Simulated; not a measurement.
# RbGdS2 (001): surface energy and levels

This session takes RbGdS2 and sets out to find the bulk's equilibrium cell, then cut the (001) surface, relax it and get its surface energy and levels.

Program: an electronic-structure code. Level of theory: DFT PBE, scalar-relativistic, plane waves, PAW. These are calculated values, not measurements.

**1. The system as given**

Symmetry: R-3m, No. 166, trigonal system. The conventional cell has a = 4.142 Å, b = 4.142 Å, c = 22.553 Å, α = 90.00°, β = 90.00°, γ = 120.00°. Around Rb (site symmetry -3m) lie 6 S at 3.29 Å. Gd (site symmetry -3m) has 6 S at 2.82 Å in its first shell of neighbours. S (site symmetry 3m) has 3 Gd at 2.82 Å and 3 Rb at 3.29 Å in its first shell of neighbours.

Structure file:

```xyz
4
Lattice="2.0708 1.1955 7.5176 -2.0708 1.1955 7.5176 0.0000 -2.3911 7.5176" Properties=species:S:1:pos:R:3 pbc="T T T"
Rb    0.0000    0.0000   11.2764
Gd    0.0000    0.0000    0.0000
S     0.0000    0.0000    6.0148
S     0.0000    0.0000   16.5380
```

**2. Probe: one point at the start**

Input file input.yaml:

```yaml
crystal:
  lattice:
    - [2.0707520216, 1.195549237, 7.517620033]
    - [-2.0707520216, 1.195549237, 7.517620033]
    - [0.0, -2.3910984743, 7.517620033]
  atoms:
    - { symbol: Rb, position: [0.5, 0.5, 0.5] }
    - { symbol: Gd, position: [0.0, 0.0, 0.0], spin: 7.0 }
    - { symbol: S, position: [0.2667, 0.2667, 0.2667] }
    - { symbol: S, position: [0.7333, 0.7333, 0.7333] }
basis:
  ecutwfc: 420
kpoints:
  mp_grid: { grid: [6, 6, 6] }
hamiltonian:
  xc: pbe
scf:
  occupations: { method: gaussian, width: 0.1 }
  lower_state_search: "off"
output:
  forces: true
  stress: true
  eigenvalues: true
  populations: true
magnetization:
  spin_polarized: true
```

Launch:

```console
dft run input.yaml --threads 2 --pin off --max-ram 5632MiB --backend cpu --events-out ev --progress --plain --runs-dir out
```

What it wrote, cut to the lines that bear on the results:

```text
[...]
SCF converged after 15 iterations
an eigenvalue changed by more than its tolerance at an iteration that met the thresholds in force, so the SCF went on 2 times, its first undamped step at iteration 14: the last check found none over its tolerance
Magnetization: 7.0000 μB (23.0000 up, 16.0000 down)
Absolute magnetization: 7.0431 μB (∫|ρ↑−ρ↓|, with the PAW one-centre terms)
Spin contamination: 0.0101 ħ² per cell (⟨S²⟩ above its minimum at these occupations)
Per-site moments (μB) at R_I (Å): [(0.00052943019473006, 1.3560562381148893), (6.903904628985298, 1.1649511474479366), (-0.005916293473528024, 1.1649511474479373), (-0.005916293473528481, 1.1649511474479366)]
[...]
  atom   1  Rb     0.00000000     0.00000000     0.00000000
  atom   2  Gd    -0.00000000     0.00000000    -0.00000000
  atom   3  S      0.00000000    -0.00000000     0.33180253
  atom   4  S      0.00000000     0.00000000    -0.33180253
[...]
--- Stress (GPa, compression-positive) ---
       -0.215184       0.000000       0.000000
        0.000000      -0.215184      -0.000000
        0.000000      -0.000000       0.828083
  P = ⅓ Tr σ = 0.1326 GPa (1.326 kbar)
--- Band table (eV; the first three rows and the last of 64) ---
[... band rows left out ...]
[...]
--- Löwdin populations: 4 sites ---
  site symbol       q [e]    m [muB]
     0     Rb      8.2533    -0.0004
     1     Gd     17.3363     6.9928
     2      S      6.6454     0.0007
     3      S      6.6454     0.0007
  spilling = 0.003067 (of n_electrons = 39.000000)
```

Wall time 14 s (2 threads of Intel Xeon Platinum 8259CL at 2.50GHz (Skylake/Cascade Lake), shared host); peak memory 0.56 GiB.

Site by site:

| atom | moment in the atom's sphere (μB) | Löwdin electrons |
| --- | --- | --- |
| Rb1 | 0.00 | 8.25 |
| Gd2 | 6.90 | 17.34 |
| S3 | -0.01 | 6.65 |
| S4 | -0.01 | 6.65 |

Read-out: pressure 0.1 GPa, largest force 0.33 eV/Å, gap on this mesh 1.69 eV. By this gap the next run takes a mesh of 9×9×9 and a smearing of 0.02 eV.

**3. Relaxing cell and atoms**

Input file input.yaml:

```yaml
crystal:
  lattice:
    - [2.0707520216, 1.195549237, 7.517620033]
    - [-2.0707520216, 1.195549237, 7.517620033]
    - [0.0, -2.3910984743, 7.517620033]
  atoms:
    - { symbol: Rb, position: [0.5, 0.5, 0.5] }
    - { symbol: Gd, position: [0.0, 0.0, 0.0], spin: 7.59 }
    - { symbol: S, position: [0.2667, 0.2667, 0.2667] }
    - { symbol: S, position: [0.7333, 0.7333, 0.7333] }
basis:
  ecutwfc: 420
kpoints:
  mp_grid: { grid: [9, 9, 9] }
hamiltonian:
  xc: pbe
scf:
  occupations: { method: gaussian, width: 0.02 }
output:
  forces: true
  stress: true
  eigenvalues: true
  populations: true
magnetization:
  spin_polarized: true
relax:
  adjacent_minimum: "off"
  f_tol: 0.005
  max_steps: 80
  cell: { stress_tol: 0.05 }
```

Launch:

```console
dft run input.yaml --threads 2 --pin off --max-ram 5632MiB --backend cpu --events-out ev --progress --plain --runs-dir out
```

What it wrote:

```text
Warning: RAYON_NUM_THREADS=2 ignored (pool sized by the plan → 2); use --threads N
basis.fft_grid_basis auto: the FFT boxes are laid along the combinations [[1, 0, -1], [0, 1, -1], [0, 0, 1]] of the cell's own vectors, 4.142, 4.142 and 7.889 Å long. The dense box has 30×30×54 points. Along the cell's own vectors, as sized, it would have 54×54×54, 3.24 times as many. Of the 12 symmetry operations that the crystal satisfies within crystal.symmetry.tolerance (time reversal apart; of a slab, those that keep its plane) the dense box along the cell's own vectors carries 12, and the one as laid loses 8 of those. basis.fft_grid_basis: typed keeps the cell's own vectors: state it where this run's energies or levels are differenced outside the engine with another run's, or held beside a run that keeps those vectors.
Gd: projections on atomic orbitals take those of the free atom [Kr 4d10] 4f7 5s2 5p6 5d1 6s2, of charge +0.00 (hamiltonian.pseudopotentials.projection_atoms); the dataset's partial waves leave at most 2.5e-4 of an orbital's norm unspanned inside its sphere
Engine: dft, x86_64-unknown-linux-gnu
Pseudopotentials: kind: paw
Pseudopotential: Rb, paw, valence charge 9, recommended cutoff 420 eV (normal), Rb.paw
Pseudopotential: Gd, paw, valence charge 18, recommended cutoff 420 eV (normal), Gd.paw
Pseudopotential: S, paw, valence charge 6, recommended cutoff 420 eV (normal), S.paw
Functional definition: PBE
  parameter kappa = 0.804
  parameter beta = 0.06672455060314922
  exchange = pbe_x(kappa = kappa, mu = beta*pi^2/3)
  correlation = pbe_c(beta = beta)
Crystal: 4 atoms, lattice volume = 111.668 Å³
Basis set: ecut = 420 eV, 2161 PW (Γ), FFT grids on a1−a3, a2−a3, a3, exchange–correlation on 60×60×108 points (8 copies of the dense FFT grid, shifted against one another)
Bands: 28, of which v1, the nominal top of the filled ones, is band 20 counted from 1 (19 counted from 0)
Symmetry: 12 space group operations
Space group: R-3m (ITA 166), of the structure as read, at distance tolerance 4.8e-5 Å
Magnetic group: BNS 166.97 (UNI 1327), of the structure as read, at distance tolerance 4.8e-5 Å
k-points: 85 of 729
Non-local potential: Rb, projectors of the file, l = 0: 3, l = 1: 2, l = 2: 2
Non-local potential: Gd, projectors of the file, l = 0: 3, l = 1: 2, l = 2: 2, l = 3: 3
Non-local potential: S, projectors of the file, l = 0: 2, l = 1: 2, l = 2: 2
PAW form: soft (Blöchl's): semilocal exchange-correlation on the pseudo side does not see the compensation charge
PAW one-centre angular grid: Rb, 110 points (default); XC on 64 Gauss nodes
PAW one-centre angular grid: Gd, 590 points (default); XC on 64 Gauss nodes
PAW one-centre angular grid: S, 110 points (default); XC on 64 Gauss nodes
Initial density: superposition of atomic densities (chi_scale 0.1, normalization cell, long waves kept (reshape's long-wave potential 0.07 eV rms))
Starting moments: Σ|m| = 7.59 μB on 1 of 4 sites
Initial wavefunctions: pseudopotential atomic-orbital guess
Functional: x = pbe(κ = 0.804, μ = 0.2195149727645171), c = pbe(β = 0.06672455060314922)
iter 1 solved again at ethr=2.00e-3 eV; its pass at ethr=3.10e-3 eV (dr2=7.79e-1 eV) is discarded
SCF iter   1: F=—  HF=-14411.003169 eV  |F-HF|=—  |Δ(HF+E_count)|=         —  Δρ=1.97e-2 (↑1.97e-2 ↓1.60e-2)  dr2=7.83e-1  dr2_m=1.71e-1  M=7.000 μB ∫|m|=7.000 μB  β_m=0.30  ethr=2.00e-3  ⟨swp⟩=1.0  Hψ=27303  notcnv=0
Mixer restart at iter 1: flushing history
preconditioner: auto → Resta (q_TF=auto, 2.290 Å⁻¹)  ε∞=5.3  [insulator: Δε(μ)=0.604 eV  Ē_g=9.631 eV  σ=0.020 eV  W_gap=1.00  n_scr=28 (ndim 8)  ℏωp=19.9 eV  f_vac=0.000  D(μ)=0.00/eV (n_scr^D=0)  ε∞_Penn≈5.3]
spin=Collinear: Resta preconditioning applied to the charge; magnetization (m = ρ↑ − ρ↓) channel mixes plain (no charge-response kernel on spin).
SCF iter   2: F=—  HF=-14410.899998 eV  |F-HF|=—  |Δ(HF+E_count)|=   1.03e-1  Δρ=1.42e-2 (↑1.27e-2 ↓1.42e-2)  dr2=3.54e-1  dr2_m=1.07e-1  M=7.000 μB ∫|m|=7.001 μB  β_m=0.59  ethr=2.00e-3  ⟨swp⟩=2.8  Hψ=6538  notcnv=0  defer=1
SCF iter   3: F=—  HF=-14411.083720 eV  |F-HF|=—  |Δ(HF+E_count)|=   1.84e-1  Δρ=5.58e-3 (↑5.58e-3 ↓5.35e-3)  dr2=4.33e-2  dr2_m=2.13e-2  M=7.000 μB ∫|m|=7.007 μB  β_m=0.65  ethr=9.08e-4  ⟨swp⟩=2.7  Hψ=10271  notcnv=0  defer=86
SCF iter   4: F=—  HF=-14411.135764 eV  |F-HF|=—  |Δ(HF+E_count)|=   5.20e-2  Δρ=2.17e-3 (↑1.44e-3 ↓2.17e-3)  dr2=1.51e-2  dr2_m=4.35e-4  M=7.000 μB ∫|m|=7.028 μB  β_m=0.75  ethr=1.11e-4  ⟨swp⟩=3.0  Hψ=10585  notcnv=0  defer=97
SCF iter   5: F=—  HF=-14411.140320 eV  |F-HF|=—  |Δ(HF+E_count)|=   4.56e-3  Δρ=7.94e-4 (↑2.65e-4 ↓7.94e-4)  dr2=1.31e-3  dr2_m=1.43e-4  M=7.000 μB ∫|m|=7.038 μB  β_m=0.87  ethr=3.88e-5  ⟨swp⟩=3.0  Hψ=10715  notcnv=0  defer=123
SCF iter   6: F=—  HF=-14411.141427 eV  |F-HF|=—  |Δ(HF+E_count)|=   1.11e-3  Δρ=1.11e-4 (↑1.11e-4 ↓9.45e-5)  dr2=6.14e-5  dr2_m=1.64e-6  M=7.000 μB ∫|m|=7.044 μB  β_m=0.94  ethr=3.37e-6  ⟨swp⟩=2.8  Hψ=10291  notcnv=0  defer=131
SCF iter   7: F=—  HF=-14411.141500 eV  |F-HF|=—  |Δ(HF+E_count)|=   7.22e-5  Δρ=4.23e-5 (↑2.25e-5 ↓4.23e-5)  dr2=6.95e-6  dr2_m=2.84e-7  M=7.000 μB ∫|m|=7.044 μB  β_m=0.97  ethr=1.57e-7  ⟨swp⟩=2.0  Hψ=8214  notcnv=0  defer=131
SCF iter   8: F=—  HF=-14411.141508 eV  |F-HF|=—  |Δ(HF+E_count)|=   8.82e-6  Δρ=1.14e-5 (↑1.14e-5 ↓9.62e-6)  dr2=8.43e-7  dr2_m=9.01e-9  M=7.000 μB ∫|m|=7.044 μB  β_m=0.98  ethr=1.78e-8  ⟨swp⟩=2.0  Hψ=7839  notcnv=0  defer=132
iter 9 did not close the SCF: its close was put off until two iterations running show no level that it waits for move by more than its bar (scf_convergence_deferred on its scf_iter line)
SCF iter   9: F=-14411.141510 eV  HF=-14411.141510 eV  |F-HF|=5.32e-9  |Δ(HF+E_count)|=   1.64e-6  Δρ=4.69e-6 (↑2.35e-6 ↓4.69e-6)  dr2=9.33e-8  dr2_m=3.96e-9  M=7.000 μB ∫|m|=7.044 μB  β_m=0.99  ethr=2.56e-10  ⟨swp⟩=7.9  Hψ=24079  notcnv=0
iter 10 did not close the SCF: its close was put off until two iterations running show no level that it waits for move by more than its bar (scf_convergence_deferred on its scf_iter line)
SCF iter  10: F=-14411.141510 eV  HF=-14411.141510 eV  |F-HF|=1.24e-9  |Δ(HF+E_count)|=   5.12e-8  Δρ=7.19e-7 (↑6.78e-7 ↓7.19e-7)  dr2=2.90e-9  dr2_m=5.17e-11  M=7.000 μB ∫|m|=7.044 μB  β_m=1.00  ethr=2.39e-10  ⟨swp⟩=2.5  Hψ=16746  notcnv=0
SCF iter  11: F=-14411.141510 eV  HF=-14411.141510 eV  |F-HF|=5.09e-11  |Δ(HF+E_count)|=   1.80e-9  Δρ=2.33e-7 (↑2.10e-7 ↓2.33e-7)  dr2=3.47e-10  dr2_m=1.27e-12  M=7.000 μB ∫|m|=7.044 μB  ethr=7.44e-12  ⟨swp⟩=1.3  Hψ=12887  notcnv=0
SCF 1 converged in 11 iterations: F = -14411.141510 eV  dr2 = 3.47e-10
relax step   1: F+E_penalty+E_count = -14411.14151003 eV  Δ(F+E_penalty+E_count) = +0.000e0 eV  max|allowed force component| = 3.317e-1 eV/Å  Δτ_max = 0.0000 Å  P = +0.128 GPa  Ω = 111.668 Å³  (11 SCF iters, dr2 threshold 1.00e-7 eV, accepted)
[... 20 lines left out ...]
relax step   2: F+E_penalty+E_count = -14411.15373236 eV  Δ(F+E_penalty+E_count) = -1.222e-2 eV  max|allowed force component| = 2.685e-1 eV/Å  Δτ_max = 0.0812 Å  P = +0.910 GPa  Ω = 112.339 Å³  energy of the carried Pulay correction = -4.034e-5 eV  (9 SCF iters, dr2 threshold 4.00e-7 eV, accepted)
[... 12 lines left out ...]
relax step   3: F+E_penalty+E_count = -14411.16547056 eV  Δ(F+E_penalty+E_count) = -1.174e-2 eV  max|allowed force component| = 4.244e-4 eV/Å  Δτ_max = 0.0298 Å  P = +0.147 GPa  Ω = 113.135 Å³  energy of the carried Pulay correction = -8.782e-5 eV  (6 SCF iters, dr2 threshold 4.00e-7 eV, accepted)
[... 11 lines left out ...]
relax step   4: F+E_penalty+E_count = -14411.16563744 eV  Δ(F+E_penalty+E_count) = -1.669e-4 eV  max|allowed force component| = 2.140e-3 eV/Å  Δτ_max = 0.0015 Å  P = +0.032 GPa  Ω = 113.449 Å³  energy of the carried Pulay correction = -1.065e-4 eV  (5 SCF iters, dr2 threshold 7.12e-8 eV, accepted)
[... 11 lines left out ...]
relax step   5: F+E_penalty+E_count = -14411.16575933 eV  Δ(F+E_penalty+E_count) = -1.219e-4 eV  max|allowed force component| = 2.145e-3 eV/Å  Δτ_max = 0.0000 Å  P = +0.033 GPa  Ω = 113.449 Å³  stress off target by 3.41e-2 GPa  SCF on the basis re-selected at this cell (its energy is not comparable with the rows above)  (6 SCF iters)
basis re-selected at this cell: Δ(F+E_penalty+E_count) = -1.219e-4 eV, ΔP = +0.001 GPa vs the last step (what re-selecting the basis moved, of the pressure what is left beyond the Pulay correction that the steps carried, after the strain that the cell walked since its last selection, with what the two solves' SCF thresholds leave and, on support functions, any second-order correction that the steps lacked; it is no measure of the basis error at this ecutwfc). This SCF's stress stands 3.41e-2 GPa from its target on what of the cell is left free (relax.cell.stress_tol is 5.00e-2 GPa) and its largest allowed force component is 2.14e-3 eV/Å (relax.f_tol is 5.00e-3 eV/Å): within both
SCF converged after 6 iterations
Magnetization: 7.0000 μB (23.0000 up, 16.0000 down)
Absolute magnetization: 7.0418 μB (∫|ρ↑−ρ↓|, with the PAW one-centre terms)
Spin contamination: 0.0100 ħ² per cell (⟨S²⟩ above its minimum at these occupations)
Per-site moments (μB) at R_I (Å): [(0.0006428281100032748, 1.383279801695526), (6.900333605014347, 1.1579963219300875), (-0.005408426914786523, 1.1579963219300875), (-0.005408426914786917, 1.1579963219300875)]
Free energy (F): -14411.165759 eV
Harris-Foulkes:  -14411.165759 eV  (|F-HF|=1.82e-12)
Internal energy: -14411.165759 eV  (E = F + TS)
E sigma→0 (E₀):  -14411.165759 eV
Fermi energy:    7.199542 eV
--- Per-component energies (eV) ---
  E_band       = -156.129897
  E_kinetic    = 809.836885
  E_local      = -3696.659020  (includes V_loc(G=0)·N_el)
  E_nonlocal   = 519.525547
  E_hartree    = 1464.906821
  E_xc         = -560.292251
  E_vxc        = -567.522320  (∫ρ·V_xc dr)
  E_paw        = -10268.429881  (= ΣΔE_a)
  E_vpaw       = -151.124645  (= ΣTr[D̂ρ^β])
  E_aug_tail   = 0.000003  (compensation charges beyond the density's cutoff)
  E_ewald      = -2680.053862
  E_smearing   = -0.000000  (= −TS)
  E_closure    = 0.000000  (closes the sum)
  Σ components = -14411.165759   (vs F -14411.165759, Δ=0.00e0)
--- Forces (eV/Å), atoms counted from 1 ---
  atom   1  Rb     0.00000000    -0.00000000    -0.00000000
  atom   2  Gd     0.00000000     0.00000000    -0.00000000
  atom   3  S      0.00000000    -0.00000000     0.00214454
  atom   4  S      0.00000000     0.00000000    -0.00214454
  max |Σ_I F_I| component: 0.00e0 eV/Å
--- Stress (GPa, compression-positive) ---
        0.032360       0.000000      -0.000000
        0.000000       0.032360      -0.000000
       -0.000000      -0.000000       0.034056
  P = ⅓ Tr σ = 0.0329 GPa (0.329 kbar)
--- Band table (eV; the first three rows and the last of 170) ---
  k-point 0 ↑: bands = ["-37.5699", "-19.6426", "-15.0553", "-14.8903", "-14.8903", "-4.9912", "-4.7084", "-3.6047", "-3.6047", "-3.1810", "2.8749", "2.8749", "2.9127", "2.9231", "2.9475", "2.9475", "2.9980", "3.4587", "4.5450", "4.5450", "6.1123", "6.3323", "6.3323", "9.5684", "9.5686", "9.5686", "9.8274", "11.6733"]
[... 3 lines left out ...]
--- Relaxed structure (4 steps of the walk, 4 accepted, 1 SCFs on fresh bases) ---
  F+E_penalty+E_count = -14411.16575933 eV   max|allowed force component| = 2.145e-3 eV/Å   (the final SCF, on the basis selected at the relaxed cell)
  cell:  # Å, volume = 113.4493 Å³
    - [2.0658694591926134, 1.1927302883244446, 7.673707761181444]
    - [-2.0658694591926134, 1.1927302883244446, 7.673707761181444]
    - [1.2021365519020298e-33, -2.385460576802003, 7.673707761157646]
  atoms:
    - { symbol: Rb, position: [0.5, 0.5, 0.5] }
    - { symbol: Gd, position: [-1.1537717179793497e-19, -1.1537717179793493e-19, -1.153771717697474e-19] }
    - { symbol: S, position: [0.26904590130640177, 0.26904590130640177, 0.26904590130640177] }
    - { symbol: S, position: [0.7309540986935983, 0.7309540986935983, 0.7309540986935983] }
--- Löwdin populations: 4 sites ---
  site symbol       q [e]    m [muB]
     0     Rb      8.2515    -0.0003
     1     Gd     17.3554     6.9907
     2      S      6.6372     0.0016
     3      S      6.6372     0.0016
  spilling = 0.003045 (of n_electrons = 39.000000)
```

It took 1.8 min on 2 threads of Intel Xeon Platinum 8259CL at 2.50GHz (Skylake/Cascade Lake), shared host; peak memory 0.76 GiB.

Relaxation path:

| step | E - E(step 1) (eV/cell) | largest force component (eV/Å) | pressure (GPa) | volume (Å³) |
| --- | --- | --- | --- | --- |
| 1 | 0.0000 | 0.3317 | 0.13 | 111.67 |
| 2 | -0.0122 | 0.2685 | 0.91 | 112.34 |
| 3 | -0.0240 | 0.0004 | 0.15 | 113.13 |
| 4 | -0.0241 | 0.0021 | 0.03 | 113.45 |
| 5 | -0.0242 | 0.0021 | 0.03 | 113.45 |

Step 1 is the start. Step 5 repeats the geometry before it on a plane-wave basis chosen anew for that cell, so its energy need not be comparable with the rows above.

Lengths and angles in the start's conventional setting:

|  | before | after | change |
| --- | --- | --- | --- |
| a (Å) | 4.142 | 4.132 | -0.2 % |
| b (Å) | 4.142 | 4.132 | -0.2 % |
| c (Å) | 22.553 | 23.021 | +2.1 % |
| volume (Å³/atom) | 27.92 | 28.36 | +1.6 % |
| shortest distance (Å) | 2.824 | 2.807 | -0.6 % |
| space group (0.01 Å) | R-3m | R-3m | same |

Forces and stress were held to the start's 12 operations: a distortion of lower symmetry was not tested.

Site by site:

| atom | moment in the atom's sphere (μB) | Löwdin electrons |
| --- | --- | --- |
| Rb1 | 0.00 | 8.25 |
| Gd2 | 6.90 | 17.36 |
| S3 | -0.01 | 6.64 |
| S4 | -0.01 | 6.64 |

(Part 1 of 4 ends here.)
